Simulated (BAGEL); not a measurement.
# InN2H5 (SMILES [NH2][InH][NH2]), step by step

We compute a single-point energy (HF/x2c-SVPall), then the energy (NEVPT2(2,2)/x2c-SVPall) of InN2H5. 

The calculation is run with BAGEL 1.2.2.

1 further run of the same task is left out (set aside as unsound or not needed).

### 1 The structure to begin with

InN2H5: 8 atoms, total charge 0, spin state singlet. As SMILES, `[NH2][InH][NH2]`. The In2–H6 distance was set to 2.299 Å, away from the relaxed value.

Bond lengths: N1–In2 2.018 Å, In2–N3 2.018 Å, N1–H4 1.008 Å, N1–H5 1.008 Å, N3–H7 1.008 Å, N3–H8 1.008 Å. Angles: N1–In2–N3 112.7°, In2–N1–H4 119.3°, In2–N1–H5 119.7°, In2–N3–H7 119.7°, In2–N3–H8 119.3°, H4–N1–H5 109.6°, H7–N3–H8 109.6°.

### 2 The energy at HF/x2c-SVPall (DKH2, density fitting with AutoAux) (run 1)

The input, calc.json:

```json
{ "bagel" : [

{
  "title" : "molecule",
  "basis" : "x2c-svpall.json",
  "df_basis" : "x2c-svpall-autoaux.json",
  "angstrom" : false,
  "dkh" : true,
  "geometry" : [
    { "atom" : "N", "xyz" : [    -2.19692000,     0.79167619,    -2.79909824 ] },
    { "atom" : "In", "xyz" : [     0.10419950,     0.23760849,     0.19139335 ] },
    { "atom" : "N", "xyz" : [     1.03904701,    -3.42846019,     0.67157276 ] },
    { "atom" : "H", "xyz" : [    -3.16521567,    -0.68457786,    -3.51643828 ] },
    { "atom" : "H", "xyz" : [    -3.27122931,     2.36241655,    -2.88375797 ] },
    { "atom" : "H", "xyz" : [     1.50989117,     3.43778977,     2.77317309 ] },
    { "atom" : "H", "xyz" : [     2.60411819,    -3.88104959,     1.65838774 ] },
    { "atom" : "H", "xyz" : [     0.82513002,    -4.64336511,    -0.78087074 ] }
  ]
},

{ "title" : "hf" },

{ "title" : "print", "file" : "orbitals.molden", "orbitals" : true }

]}
```

The basis set x2c-SVPall is read from a file made from the Basis Set Exchange's data (not shown).

Launch:

```bash
$ BAGEL_NUM_THREADS=1 BAGEL calc.json > calc.out
```

The program printed:

```text
* using 1 threads per process

  ===============================================================
  ===============================================================

  *** Geometry ***

  { "atom" : "N", "xyz" : [     -2.196920,      0.791676,     -2.799098 ] },
  { "atom" : "In", "xyz" : [      0.104200,      0.237608,      0.191393 ] },
  { "atom" : "N", "xyz" : [      1.039047,     -3.428460,      0.671573 ] },
  { "atom" : "H", "xyz" : [     -3.165216,     -0.684578,     -3.516438 ] },
  { "atom" : "H", "xyz" : [     -3.271229,      2.362417,     -2.883758 ] },
  { "atom" : "H", "xyz" : [      1.509891,      3.437790,      2.773173 ] },
  { "atom" : "H", "xyz" : [      2.604118,     -3.881050,      1.658388 ] },
  { "atom" : "H", "xyz" : [      0.825130,     -4.643365,     -0.780871 ] },

  Number of auxiliary basis functions:      697

  Since a DF basis is specified, we compute 2- and 3-index integrals:
    o Being stored without compression. Storage requirement is 0.044 GB

  Number of basis functions:       89
  Number of electrons      :       68

    * METHOD: MOLECULE                             0.48

  *** RHF ***

  === Nuclear Repulsion ===
   259.9731432847

      * DIIS with orbital gradients will be used.

  === RHF iteration (x2c-svpall.json) ===
      0      -5987.59962484          0.02248160           0.17
      1      -5987.76858166          0.01583962           0.16
      2      -5987.88805513          0.00115810           0.16
      3      -5987.88956539          0.00017992           0.16
      4      -5987.88960836          0.00005159           0.16
      5      -5987.88961211          0.00001658           0.16
      6      -5987.88961261          0.00000428           0.16
      7      -5987.88961265          0.00000119           0.16
      8      -5987.88961265          0.00000040           0.16
      9      -5987.88961265          0.00000012           0.16
     10      -5987.88961265          0.00000004           0.16
     11      -5987.88961265          0.00000001           0.16
     12      -5987.88961265          0.00000001           0.16
    * SCF iteration converged.

    * Permanent dipole moment:
           (    0.188268,     0.427844,     0.344877) a.u.

    * METHOD: HF                                   2.60

    * METHOD: PRINT                                0.02

  ===============================================================
```

It took 3.3 s on 1 thread of Arm Neoverse V1, shared host; peak memory 0.18 GiB.

### 3 A single-point energy at NEVPT2(2,2)/x2c-SVPall (DKH2, density fitting with AutoAux) (run 2)

The input, input.json:

```json
{ "bagel" : [

{
  "title" : "molecule",
  "basis" : "x2c-svpall.json",
  "df_basis" : "x2c-svpall-autoaux.json",
  "dkh" : "true",
  "geometry" : [
    { "atom" : "N", "xyz" : [ -2.19692000,  0.79167619, -2.79909824 ] },
    { "atom" : "In", "xyz" : [  0.10419950,  0.23760849,  0.19139335 ] },
    { "atom" : "N", "xyz" : [  1.03904701, -3.42846019,  0.67157276 ] },
    { "atom" : "H", "xyz" : [ -3.16521567, -0.68457786, -3.51643828 ] },
    { "atom" : "H", "xyz" : [ -3.27122931,  2.36241655, -2.88375797 ] },
    { "atom" : "H", "xyz" : [  1.50989117,  3.43778977,  2.77317309 ] },
    { "atom" : "H", "xyz" : [  2.60411819, -3.88104959,  1.65838774 ] },
    { "atom" : "H", "xyz" : [  0.82513002, -4.64336511, -0.78087074 ] }
  ]
},
{ "title" : "hf" },
{ "title" : "nevpt2", "nstate" : 1, "nact" : 2, "nclosed" : 33, "active" : [34, 38], "maxiter" : 200, "natocc" : "true", "ncore" : 20 },
{ "title" : "print", "file" : "orbitals.molden", "orbitals" : "true" }

]}
```

The basis set x2c-SVPall is read from a file made from the Basis Set Exchange's data (not shown).

Launch:

```bash
$ BAGEL_NUM_THREADS=1 BAGEL input.json > input.out
```

The program printed:

```text
* using 1 threads per process

  ===============================================================
  ===============================================================

  *** Geometry ***

  { "atom" : "N", "xyz" : [     -2.196920,      0.791676,     -2.799098 ] },
  { "atom" : "In", "xyz" : [      0.104200,      0.237608,      0.191393 ] },
  { "atom" : "N", "xyz" : [      1.039047,     -3.428460,      0.671573 ] },
  { "atom" : "H", "xyz" : [     -3.165216,     -0.684578,     -3.516438 ] },
  { "atom" : "H", "xyz" : [     -3.271229,      2.362417,     -2.883758 ] },
  { "atom" : "H", "xyz" : [      1.509891,      3.437790,      2.773173 ] },
  { "atom" : "H", "xyz" : [      2.604118,     -3.881050,      1.658388 ] },
  { "atom" : "H", "xyz" : [      0.825130,     -4.643365,     -0.780871 ] },

  Number of auxiliary basis functions:      697

  Since a DF basis is specified, we compute 2- and 3-index integrals:
    o Being stored without compression. Storage requirement is 0.044 GB

  Number of basis functions:       89
  Number of electrons      :       68

    * METHOD: MOLECULE                             0.48

  *** RHF ***

  === Nuclear Repulsion ===
   259.9731432847

      * DIIS with orbital gradients will be used.

  === RHF iteration (x2c-svpall.json) ===
      0      -5987.59962484          0.02248160           0.17
      1      -5987.76858166          0.01583962           0.16
      2      -5987.88805513          0.00115810           0.16
      3      -5987.88956539          0.00017992           0.16
      4      -5987.88960836          0.00005159           0.16
      5      -5987.88961211          0.00001658           0.16
      6      -5987.88961261          0.00000428           0.16
      7      -5987.88961265          0.00000119           0.16
      8      -5987.88961265          0.00000040           0.16
      9      -5987.88961265          0.00000012           0.16
     10      -5987.88961265          0.00000004           0.16
     11      -5987.88961265          0.00000001           0.16
     12      -5987.88961265          0.00000001           0.16
    * SCF iteration converged.

    * Permanent dipole moment:
           (    0.188268,     0.427844,     0.344877) a.u.

    * METHOD: HF                                   2.63

    * freezing 20 orbitals
  ---------------------------
      CASSCF calculation
  ---------------------------

    ==== Active orbitals : =====
         Orbital 34
         Orbital 38
    ============================

    * nstate   :      1
    * nclosed  :     33
    * nact     :      2
    * nvirt    :     54
  === CASSCF iteration (x2c-svpall.json) ===

    * Using the second-order algorithm

      0  0     -5987.88988748     6.70e-05      0.04

      1  0     -5987.90164337     1.18e-03      0.62

      2  0     -5987.91400317     7.18e-04      0.71

      3  0     -5987.91581265     2.83e-04      0.76

      4  0     -5987.91591426     1.05e-04      0.78

      5  0     -5987.91592217     3.26e-05      0.76

      6  0     -5987.91592284     9.67e-06      0.79

      7  0     -5987.91592290     2.84e-06      0.77

      8  0     -5987.91592290     8.30e-07      0.79

      9  0     -5987.91592290     2.43e-07      0.77

     10  0     -5987.91592290     7.09e-08      0.77

     11  0     -5987.91592290     2.07e-08      0.68

     12  0     -5987.91592290     6.05e-09      0.67

    * Second-order optimization converged. *

     guess   0:   closed 1.                   open ..

  === FCI iteration ===

      0  0     -5987.88843456     6.45e-02      0.00
      1  0     -5987.91591843     6.95e-04      0.00
      2  0 *   -5987.91592290     1.67e-16      0.00

     * ci vector, state   0, <S^2> = 0.0000
       2.     0.9780412764
       .2    -0.2084112801

  === DF-NEVPT2 calculation ===

    * 3-index integral transformation done
    * assembly done

      NEVPT2 correlation energy:   -0.4396545764      0.18

          (+0)     -0.3927567482
          (+0)'    -0.0156256425
          (+1)     -0.0104709970
          (+1)'    -0.0032571729
          (+2)     -0.0002206289
          (-1)     -0.0110362495
          (-1)'    -0.0012257624
          (-2)     -0.0050613749

      NEVPT2 total energy:       -5988.3555774797

    * METHOD: NEVPT2                               9.91

    * METHOD: PRINT                                0.02

  ===============================================================
```

Run time: 13 s. Hardware: 1 thread of Arm Neoverse V1, shared host; peak memory 0.2 GiB.

### 4 Results

```
                                   quantity           value
         run 1, HF/x2c-SVPall: total energy  -5987.88961 Eh
        run 1, HF/x2c-SVPall: dipole moment          1.48 D
          run 1, HF/x2c-SVPall: HOMO energy        -9.90 eV
          run 1, HF/x2c-SVPall: LUMO energy         1.87 eV
        run 1, HF/x2c-SVPall: HOMO–LUMO gap        11.77 eV
run 2, NEVPT2(2,2)/x2c-SVPall: total energy  -5988.35558 Eh
```
